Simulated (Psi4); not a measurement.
**B3LYP/def2-TZVP (density fitting) run of C8H8O (SMILES Oc1ccc(C=C)cc1)**

Aim: the vertical ionisation energy of C8H8O at B3LYP/def2-TZVP (density fitting), from 2 runs. 

Program for the calculation: Psi4 1.11.

## (1) The structure to begin with

The species is C8H8O (17 atoms), meant as a singlet with charge 0. SMILES: `Oc1ccc(C=C)cc1`. Geometry: relaxed at PBE0-D4/def2-TZVP. This is one conformer, not always the lowest.

Some bond lengths: O1–C2 1.355 Å, C2–C3 1.392 Å, C3–C4 1.381 Å, C4–C5 1.396 Å, C5–C6 1.461 Å, C6–C7 1.331 Å, C5–C8 1.396 Å, C2–C9 1.388 Å, C8–C9 1.382 Å, O1–H10 0.961 Å, C3–H11 1.086 Å, C4–H12 1.084 Å, C6–H13 1.088 Å, C7–H14 1.084 Å, C7–H15 1.083 Å, C8–H16 1.085 Å. Some angles: O1–C2–C3 122.5°, O1–C2–C9 117.9°, C3–C2–C9 119.6°, C2–C3–C4 120.2°, C3–C4–C5 121.3°, C4–C5–C6 123.3°, C4–C5–C8 117.4°, C6–C5–C8 119.3°, C5–C6–C7 127.6°, C5–C8–C9 122.0°.

## (2) Energy and forces at B3LYP/def2-TZVP (density fitting)

File calc.py:

```python
import psi4

psi4.set_memory('1600 MB')
psi4.set_num_threads(1)
psi4.core.set_output_file('run.log', False)

geom = psi4.geometry("""
O
C 1 1.354747
C 2 1.392304 1 122.51137
C 3 1.380753 2 120.18629 1 -179.99911
C 4 1.395655 3 121.30389 2 -0.00548
C 5 1.46075 4 123.30439 3 -179.984
C 6 1.331042 5 127.56372 4 0.01395
C 5 1.395995 4 117.40928 3 0.01437
C 8 1.381996 5 121.98884 4 -0.0114
H 1 0.961197 2 109.33216 9 179.98962
H 3 1.086359 4 119.99228 5 179.99238
H 4 1.083693 3 118.75874 11 -0.00334
H 6 1.08804 7 117.98992 5 179.99063
H 7 1.084395 6 122.66435 13 -179.97312
H 7 1.082699 14 116.55312 6 -179.98059
H 8 1.085226 9 119.09247 2 179.99609
H 9 1.083128 8 121.31456 16 0.00045
symmetry c1
""")

psi4.set_options(dict(puream=True, e_convergence=1e-09, d_convergence=1e-08, scf_type='df', dft_radial_points=99, dft_spherical_points=590))

E, wfn = psi4.gradient("b3lyp/def2-TZVP", return_wfn=True)
psi4.oeprop(wfn, "DIPOLE", "MAYER_INDICES", "LOWDIN_CHARGES")
print('gradient / Eh bohr^-1')
print(E.np.round(6))
print(f'energy = {wfn.energy():.10f} Eh')
for k, v in sorted(psi4.core.scalar_variables().items()):
    print(f'{k:45s} {v:18.10f}')
```

Command:

```sh
python calc.py
```

run.log:

```text
[...]
  Running in c1 symmetry.
[...]
  Nuclear repulsion =  398.919255655171128
[...]
  Multiplicity = 1
[...]
  Nalpha       = 32
  Nbeta        = 32
[...]
    Number of basis functions: 327
[...]
   @DF-RKS iter   1:  -384.27129341435011    1.70272e-01   3.68847e-03 DIIS/ADIIS
[...]
   @DF-RKS iter  13:  -385.02125938013381   -4.91696e-11   6.04420e-09 DIIS
[...]
  @DF-RKS Final Energy:  -385.02125938013381
   => Energetics <=
    Nuclear Repulsion Energy =            398.9192556551711277
    One-Electron Energy =               -1310.6200060689870952
    Two-Electron Energy =                 571.2511142409872491
    DFT Exchange-Correlation Energy =     -44.5716232073051088
    Empirical Dispersion Energy =           0.0000000000000000
    VV10 Nonlocal Energy =                  0.0000000000000000
    Total Energy =                       -385.0212593801338130
[...]
  -Total Gradient:
     Atom            X                  Y                   Z
    ------   -----------------  -----------------  -----------------
       1       -0.000003842100    -0.001322428362     0.006458172977
       2        0.000011644756    -0.000619136815    -0.004058758916
       3       -0.000002192785     0.003614023564     0.001694757564
       4       -0.000011624946     0.004036372847    -0.001545020932
       5       -0.000007175251    -0.000399121219    -0.001290978063
       6        0.000025307968    -0.002295472869    -0.001752891792
       7       -0.000026352321     0.002116079961    -0.003007369796
       8       -0.000004818162    -0.004266233840    -0.001248140972
       9       -0.000003151385    -0.003459972470     0.002009672986
      10        0.000000948904     0.002191881855     0.002140109126
      11        0.000003252997    -0.000662237152    -0.000300138336
      12       -0.000000519138    -0.000779722534     0.000748242271
[...]
 Multipole Moments:
 ------------------------------------------------------------------------------------
     Multipole            Electronic (a.u.)      Nuclear  (a.u.)        Total (a.u.)
 ------------------------------------------------------------------------------------
 L = 1.  Multiply by 2.5417464519 to convert [e a0] to [Debye]
 Dipole X            :         -0.0011376            0.0013422            0.0002045
 Dipole Y            :          0.9617986           -1.4502204           -0.4884218
 Dipole Z            :         -5.3346003            5.1210281           -0.2135722
 Magnitude           :                                                    0.5330750
[...]
```

The script printed:

```text
gradient / Eh bohr^-1
[[-4.000e-06 -1.322e-03  6.458e-03]
 [ 1.200e-05 -6.190e-04 -4.059e-03]
 [-2.000e-06  3.614e-03  1.695e-03]
 [-1.200e-05  4.036e-03 -1.545e-03]
 [-7.000e-06 -3.990e-04 -1.291e-03]
 [ 2.500e-05 -2.295e-03 -1.753e-03]
 [-2.600e-05  2.116e-03 -3.007e-03]
 [-5.000e-06 -4.266e-03 -1.248e-03]
 [-3.000e-06 -3.460e-03  2.010e-03]
 [ 1.000e-06  2.192e-03  2.140e-03]
 [ 3.000e-06 -6.620e-04 -3.000e-04]
 [-1.000e-06 -7.800e-04  7.480e-04]
 [ 7.000e-06  9.230e-04  1.200e-04]
 [ 1.800e-05 -9.480e-04 -7.980e-04]
 [-6.000e-06  5.390e-04  7.270e-04]
 [-2.000e-06  7.190e-04  5.660e-04]
 [ 1.000e-06  6.150e-04 -4.530e-04]]
energy = -385.0212593801 Eh
CURRENT ENERGY                                   -385.0212593801
CURRENT REFERENCE ENERGY                         -385.0212593801
DD SOLVATION ENERGY                                 0.0000000000
DFT FUNCTIONAL TOTAL ENERGY                      -385.0212593801
DFT TOTAL ENERGY                                 -385.0212593801
DFT VV10 ENERGY                                     0.0000000000
DFT XC ENERGY                                     -44.5716232073
GRID ELECTRONS ALPHA                               32.0000022565
GRID ELECTRONS BETA                                32.0000022565
GRID ELECTRONS TOTAL                               64.0000045130
NUCLEAR REPULSION ENERGY                          398.9192556552
ONE-ELECTRON ENERGY                             -1310.6200060690
PCM POLARIZATION ENERGY                             0.0000000000
PE ENERGY                                           0.0000000000
SCF ITERATION ENERGY                             -385.0212593801
SCF ITERATIONS                                     13.0000000000
SCF TOTAL ENERGY                                 -385.0212593801
TWO-ELECTRON ENERGY                               571.2511142410
XC GRID RADIAL POINTS                              99.0000000000
XC GRID SPHERICAL POINTS                          590.0000000000
XC GRID TOTAL POINTS                           920450.0000000000
```

Wall time 2.3 min (1 thread of Intel Xeon 6975P-C (Granite Rapids), shared host); peak memory 1.5 GiB.

## (3) The doublet cation

File c8h8o.json:

```json
{
  "schema_name": "qcschema_input",
  "schema_version": 1,
  "molecule": {
    "schema_name": "qcschema_molecule",
    "schema_version": 2,
    "symbols": ["O", "C", "C", "C", "C", "C", "C", "C", "C", "H", "H", "H", "H", "H", "H", "H", "H"],
    "geometry": [5.30047391, -1.49953547, 3.56874779, 3.18541684, -0.90226864, 2.25576607, 3.11980555, -0.85438298, -0.37405239, 0.91332353, -0.23266308, -1.62027008, -1.28901998, 0.35853774, -0.29509963, -3.66671119, 1.02657482, -1.52807034, -4.12387373, 1.17945366, -3.99675186, -1.17431361, 0.29746179, 2.3397455, 1.01920489, -0.32089439, 3.61510277, 6.64892578, -1.85820549, 2.40584812, 4.81092146, -1.30797394, -1.44590505, 0.9114527, -0.20889033, -3.6680151, -5.21035287, 1.43764694, -0.23357015, -2.69174479, 0.79958092, -5.41236459, -5.97839426, 1.6980512, -4.68808926, -2.86010049, 0.74955987, 3.41651145, 1.08496736, -0.36201483, 5.66044784],
    "molecular_charge": 1,
    "molecular_multiplicity": 2,
    "fix_symmetry": "c1",
    "fix_com": true,
    "fix_orientation": true
  },
  "driver": "gradient",
  "model": {
    "method": "b3lyp",
    "basis": "def2-TZVP"
  },
  "keywords": {
    "reference": "uks",
    "puream": true,
    "e_convergence": 1e-09,
    "d_convergence": 1e-08,
    "scf_type": "df",
    "dft_radial_points": 99,
    "dft_spherical_points": 590,
    "maxiter": 100,
    "scf_properties": ["DIPOLE", "LOWDIN_CHARGES", "MULLIKEN_CHARGES"]
  }
}
```

Command:

```sh
psi4 --qcschema c8h8o.json -n 1 --memory 1600MB
```

stdout:

```text
[...]
  Running in c1 symmetry.
[...]
  Nuclear repulsion =  398.919268586969963
[...]
  Multiplicity = 2
[...]
  Nalpha       = 32
  Nbeta        = 31
[...]
    Number of basis functions: 327
[...]
   @DF-UKS iter   1:  -384.18984666420351    2.51719e-01   3.16839e-03 ADIIS/DIIS
[...]
   @DF-UKS iter  18:  -384.73550142339622   -1.38698e-11   8.51097e-09 DIIS
[...]
   @S^2 Observed:                7.656669788E-01
[...]
  @DF-UKS Final Energy:  -384.73550142339622
   => Energetics <=
    Nuclear Repulsion Energy =            398.9192685869699631
    One-Electron Energy =               -1298.2125403950381042
    Two-Electron Energy =                 558.8734407964619777
    DFT Exchange-Correlation Energy =     -44.3156704117901015
    Empirical Dispersion Energy =           0.0000000000000000
    VV10 Nonlocal Energy =                  0.0000000000000000
    Total Energy =                       -384.7355014233962152
[...]
 Multipole Moments:
 ------------------------------------------------------------------------------------
     Multipole            Electronic (a.u.)      Nuclear  (a.u.)        Total (a.u.)
 ------------------------------------------------------------------------------------
 L = 1.  Multiply by 2.5417464519 to convert [e a0] to [Debye]
 Dipole X            :        -26.7032115           27.0224600            0.3192485
 Dipole Y            :          7.6539503           -7.7376159           -0.0836656
 Dipole Z            :        -27.3576577           26.9630658           -0.3945919
 Magnitude           :                                                    0.5144145
[...]
  -Total Gradient:
     Atom            X                  Y                   Z
    ------   -----------------  -----------------  -----------------
       1        0.031263258922    -0.008738327480     0.012031749995
       2       -0.031467989568     0.008846321110    -0.017118014145
       3        0.004849549151    -0.001671232574     0.030049890204
       4       -0.030848885241     0.008368179388     0.012087568218
       5        0.029256697493    -0.008229733302     0.016766673565
       6       -0.014580861216     0.004433121599    -0.040657196956
       7       -0.000023459177    -0.000272640352     0.027963968026
       8       -0.005246313764     0.001806208694    -0.032159252474
       9        0.028264954055    -0.007649538799    -0.011617529692
      10       -0.009950268604     0.002708981654     0.002575401337
      11        0.001887637255    -0.000520437227    -0.000206837486
      12       -0.001323996601     0.000384300757    -0.001726992863
[...]
```

Wall time 4.7 min (1 thread of Intel Xeon 6975P-C (Granite Rapids), shared host); peak memory 1.5 GiB.

## (4) What came out

At B3LYP/def2-TZVP (density fitting):

| quantity | value |
| --- | --- |
| singlet C8H8O: total energy | -385.02126 Eh |
| singlet C8H8O: dipole moment | 1.35 D |
| singlet C8H8O: HOMO energy | -5.91 eV |
| singlet C8H8O: LUMO energy | -1.03 eV |
| singlet C8H8O: HOMO–LUMO gap | 4.88 eV |
| singlet C8H8O: largest force on an atom | 0.339 eV/Å |
| doublet cation: total energy | -384.73550 Eh |
| doublet cation: HOMO energy (highest over α and β) | -11.59 eV |
| doublet cation: LUMO energy (lowest over α and β) | -9.66 eV |
| doublet cation: ⟨S²⟩ | 0.766 |
| doublet cation: largest force on an atom | 2.233 eV/Å |
| vertical ionisation energy (to the doublet cation) | 7.776 eV |

In words: The vertical ionisation energy comes to 7.78 eV (750 kJ/mol). The largest force (singlet C8H8O) is 0.34 eV/Å: the shape isn't a stationary point for this species at this level. −ε(HOMO) before ionisation, 5.91 eV, is 1.87 eV below this ionisation energy.
